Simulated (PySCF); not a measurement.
# WBr6 (-2): ligand-field states, part 2 of 2

PySCF 2.14.0. Atoms count from 0.

### 7 Ligand-field states: state-averaged CASSCF (bond length × 1.05) in water

Job settings and geometry (Å):

```
{"job": {"kind": "lf", "basis": {"metal": "x2c-TZVPall", "ligand": "x2c-SVPall"}, "nevpt": true, "solvent": "water", "reuse": true}, "charge": -2, "metal": "W", "open_shell": "d2"}
W      0.000000     0.000000     0.000000
Br     0.000000     0.000000     2.646000
Br     0.000000     0.000000    -2.646000
Br     2.646000     0.000000     0.000000
Br    -2.646000     0.000000     0.000000
Br     0.000000     2.646000     0.000000
Br    -0.000000    -2.646000     0.000000
```

With the program's defaults for keys left out, this is: state-averaged CASSCF of the metal d shell, SC-NEVPT2 on the averaged canonical orbitals, state-interaction spin-orbit coupling.

The log of the run:

```text
basis functions 273, electrons 286, active (2e, 5o)
start from the orbitals of the previous structure
stage 1: DIIS on the effective Fock matrix, level shift 0.30
cycle   1  E = -31763.7873254410  dE = -3.176e+04  max|g| = 3.766e+01
cycle   2  E = -31764.6762052695  dE = -8.889e-01  max|g| = 1.719e-01
cycle   3  E = -31764.7016626242  dE = -2.546e-02  max|g| = 5.123e-02
cycle   4  E = -31764.7038579551  dE = -2.195e-03  max|g| = 3.313e-02
cycle   5  E = -31764.7052790554  dE = -1.421e-03  max|g| = 1.542e-02
cycle   6  E = -31764.7056069733  dE = -3.279e-04  max|g| = 9.113e-03
cycle   7  E = -31764.7056830961  dE = -7.612e-05  max|g| = 5.513e-03
cycle   8  E = -31764.7057174162  dE = -3.432e-05  max|g| = 3.156e-03
cycle   9  E = -31764.7057266667  dE = -9.251e-06  max|g| = 1.615e-03
cycle  10  E = -31764.7057295395  dE = -2.873e-06  max|g| = 7.996e-04
cycle  11  E = -31764.7057303242  dE = -7.847e-07  max|g| = 3.830e-04
cycle  12  E = -31764.7057305173  dE = -1.932e-07  max|g| = 1.813e-04
cycle  13  E = -31764.7057305670  dE = -4.965e-08  max|g| = 8.987e-05
cycle  14  E = -31764.7057305801  dE = -1.309e-08  max|g| = 5.505e-05
cycle  15  E = -31764.7057305837  dE = -3.616e-09  max|g| = 2.964e-05
cycle  16  E = -31764.7057305847  dE = -1.011e-09  max|g| = 1.529e-05
cycle  17  E = -31764.7057305850  dE = -2.765e-10  max|g| = 8.328e-06
converged average energy = -31764.7057305850

 mult deg   label        CASSCF/cm-1   NEVPT2/cm-1
   3   3   3T1g                0.0           0.0
   1   3   1T2g             8986.8        7588.9
   1   2   1Eg              9163.8        7879.8
   1   1   1A1g            20795.9       17667.4
   3   3   3T2g            19933.3       22526.6
   3   3   3T1g            27105.3       27531.0
   1   3   1T2g            28538.5       29264.0
   1   3   1T1g            30885.1       31404.2
   3   1   3A2g            41571.9       45499.5
   1   2   1Eg             50145.7       51903.9
   1   1   1A1g            60138.7       58568.0

spin-orbit levels / cm-1
      0.00  x2  3T1g 0.93 1Eg 0.05
    249.46  x3  3T1g 0.94 1T2g 0.04
   3822.71  x3  3T1g 0.99
   4745.81  x1  3T1g 0.94 1A1g 0.05
   9965.38  x3  1T2g 0.92 3T1g 0.05
  10571.61  x2  1Eg 0.93 3T1g 0.05
  20248.04  x1  1A1g 0.86 3T1g 0.08 3T1g 0.06
  23840.96  x1  3T2g 1.00
  24515.35  x3  3T2g 0.92
  25446.86  x3  3T2g 0.92 3T1g 0.04 1T1g 0.03
  25565.01  x2  3T2g 0.89 3T1g 0.07
  28649.51  x1  3T1g 0.89 1A1g 0.09
  29256.75  x3  3T1g 0.93 1T1g 0.04
  29716.57  x3  3T1g 0.55 1T2g 0.44
  31655.75  x2  3T1g 0.90 3T2g 0.08
  33452.14  x3  1T2g 0.54 3T1g 0.42
  34571.90  x3  1T1g 0.92 3T2g 0.04
  48776.38  x3  3A2g 0.97
  54999.82  x2  1Eg 0.98
  61759.63  x1  1A1g 0.98
```

It took 1.9 min on 1 thread of Intel Xeon Platinum 8375C at 2.90GHz, shared host; peak memory 0.66 GiB.

Warnings kept with the result: strongly covalent, metal-shell active space is small for this complex.

From this job:

```tsv
quantity	value
spin-orbit constant ζ	2294 cm⁻¹
```

Powder susceptibility:

```tsv
T (K)	χT (cm³ K/mol)	μ(eff)
2	0.001	0.09
20	0.010	0.29
100	0.052	0.65
300	0.130	1.02
```

### 8 Ligand-field states: state-averaged CASSCF (bond length × 1.09) in water

Job settings and geometry (Å):

```
{"job": {"kind": "lf", "basis": {"metal": "x2c-TZVPall", "ligand": "x2c-SVPall"}, "nevpt": true, "solvent": "water", "reuse": true}, "charge": -2, "metal": "W", "open_shell": "d2"}
W      0.000000     0.000000     0.000000
Br     0.000000     0.000000     2.746800
Br     0.000000     0.000000    -2.746800
Br     2.746800     0.000000     0.000000
Br    -2.746800     0.000000     0.000000
Br     0.000000     2.746800     0.000000
Br    -0.000000    -2.746800     0.000000
```

Level: state-averaged CASSCF of the metal d shell, SC-NEVPT2 on the averaged canonical orbitals, state-interaction spin-orbit coupling.

The log of the run:

```text
basis functions 273, electrons 286, active (2e, 5o)
start from the orbitals of the previous structure
stage 1: DIIS on the effective Fock matrix, level shift 0.30
cycle   1  E = -31763.6789629377  dE = -3.176e+04  max|g| = 3.574e+01
cycle   2  E = -31764.6567728692  dE = -9.778e-01  max|g| = 1.819e-01
cycle   3  E = -31764.6894195201  dE = -3.265e-02  max|g| = 5.288e-02
cycle   4  E = -31764.6925763147  dE = -3.157e-03  max|g| = 3.977e-02
cycle   5  E = -31764.6946578508  dE = -2.082e-03  max|g| = 2.544e-02
cycle   6  E = -31764.6952300268  dE = -5.722e-04  max|g| = 1.107e-02
cycle   7  E = -31764.6953562680  dE = -1.262e-04  max|g| = 6.438e-03
cycle   8  E = -31764.6954215443  dE = -6.528e-05  max|g| = 4.512e-03
cycle   9  E = -31764.6954374700  dE = -1.593e-05  max|g| = 2.508e-03
cycle  10  E = -31764.6954425214  dE = -5.051e-06  max|g| = 1.296e-03
cycle  11  E = -31764.6954440372  dE = -1.516e-06  max|g| = 6.199e-04
cycle  12  E = -31764.6954444372  dE = -4.000e-07  max|g| = 2.905e-04
cycle  13  E = -31764.6954445394  dE = -1.022e-07  max|g| = 1.392e-04
cycle  14  E = -31764.6954445676  dE = -2.819e-08  max|g| = 6.717e-05
cycle  15  E = -31764.6954445755  dE = -7.945e-09  max|g| = 3.967e-05
cycle  16  E = -31764.6954445780  dE = -2.427e-09  max|g| = 2.271e-05
cycle  17  E = -31764.6954445786  dE = -6.694e-10  max|g| = 1.544e-05
cycle  18  E = -31764.6954445789  dE = -2.365e-10  max|g| = 9.537e-06
converged average energy = -31764.6954445789

 mult deg   label        CASSCF/cm-1   NEVPT2/cm-1
   3   3   3T1g                0.0           0.0
   1   3   1T2g             9314.5        7879.4
   1   2   1Eg              9498.2        8185.4
   1   1   1A1g            21174.0       18284.5
   3   3   3T2g            16950.6       19766.1
   3   3   3T1g            24337.4       24933.6
   1   3   1T2g            25878.7       26787.5
   1   3   1T1g            28169.2       28926.8
   3   1   3A2g            35755.3       40012.5
   1   2   1Eg             44457.5       46497.9
   1   1   1A1g            54959.0       53363.7

spin-orbit levels / cm-1
      0.00  x2  3T1g 0.92 1Eg 0.05
    305.22  x3  3T1g 0.93 1T2g 0.04
   4010.52  x3  3T1g 0.99
   5053.87  x1  3T1g 0.94 1A1g 0.04
  10271.92  x3  1T2g 0.90 3T1g 0.05 3T2g 0.04
  11005.63  x2  1Eg 0.92 3T1g 0.05
  20643.61  x1  1A1g 0.76 3T1g 0.18 3T1g 0.06
  21239.93  x1  3T2g 1.00
  22019.17  x3  3T2g 0.90 1T2g 0.04
  22914.27  x3  3T2g 0.92 3T1g 0.04 1T1g 0.03
  23080.82  x2  3T2g 0.89 3T1g 0.06
  26412.38  x1  3T1g 0.79 1A1g 0.19
  26794.60  x3  3T1g 0.94 1T1g 0.04
  27361.54  x3  3T1g 0.54 1T2g 0.44
  29298.90  x2  3T1g 0.90 3T2g 0.07
  31134.98  x3  1T2g 0.53 3T1g 0.43
  32279.95  x3  1T1g 0.93 3T2g 0.04
  43606.72  x3  3A2g 0.96
  49844.30  x2  1Eg 0.98
  56844.76  x1  1A1g 0.98
```

Run time: 2.3 min. Hardware: 1 thread of Intel Xeon Platinum 8375C at 2.90GHz, shared host; peak memory 0.67 GiB.

Warnings kept with the result: strongly covalent, metal-shell active space is small for this complex.

In short:

```tsv
quantity	value
spin-orbit constant ζ	2337 cm⁻¹
```

Powder susceptibility:

```tsv
T (K)	χT (cm³ K/mol)	μ(eff)
2	0.001	0.08
20	0.007	0.24
100	0.038	0.55
300	0.110	0.94
```

### 9 Ligand field across the series

From the NEVPT2 states (cm⁻¹; the spread is that of the fitted one-electron ligand-field levels):

```tsv
step	setting	ground state	next state	orbital spread	Racah B	ζ	μ(eff), 300 K
2	as given	3T1g	1T2g at 7135	26638	462	2221	1.13
5	bond length × 0.98	3T1g	1T2g at 6918	28738	449	2185	1.17
6	bond length × 1.02	3T1g	1T2g at 7330	24706	475	2253	1.08
7	bond length × 1.05	3T1g	1T2g at 7589	22111	491	2294	1.02
8	bond length × 1.09	3T1g	1T2g at 7879	19185	508	2337	0.94
```

### 10 Results

What follows sums up all 2 parts.

| quantity | value |
| --- | --- |
| spin-orbit constant ζ (step 2, state-averaged CASSCF in water) | 2221 cm⁻¹ |
| ground multiplicity, μ(eff) at 300 K (step 2, 6 donors at 2.52 Å) | 3, 1.13 μB |
| ground multiplicity, μ(eff) at 300 K (step 5, 6 donors at 2.47 Å) | 3, 1.17 μB |
| ground multiplicity, μ(eff) at 300 K (step 6, 6 donors at 2.57 Å) | 3, 1.08 μB |
| ground multiplicity, μ(eff) at 300 K (step 7, 6 donors at 2.65 Å) | 3, 1.02 μB |
| ground multiplicity, μ(eff) at 300 K (step 8, 6 donors at 2.75 Å) | 3, 0.94 μB |

**Reading.** In step 2, χT goes from 0.00 at 2 K to 0.16 cm³ K/mol at 300 K, as higher levels fill or mix in. Steps 3, 4 are set aside: its active space failed the test for the metal's shell. The spread of the ligand-field levels runs from 19185 cm⁻¹ (bond length × 1.09) to 28738 cm⁻¹ (bond length × 0.98); μ(eff) at 300 K: 0.94 to 1.17 μB. The bonding is strongly covalent, and an active space of the metal's shell alone is small for it, so these values are rough.
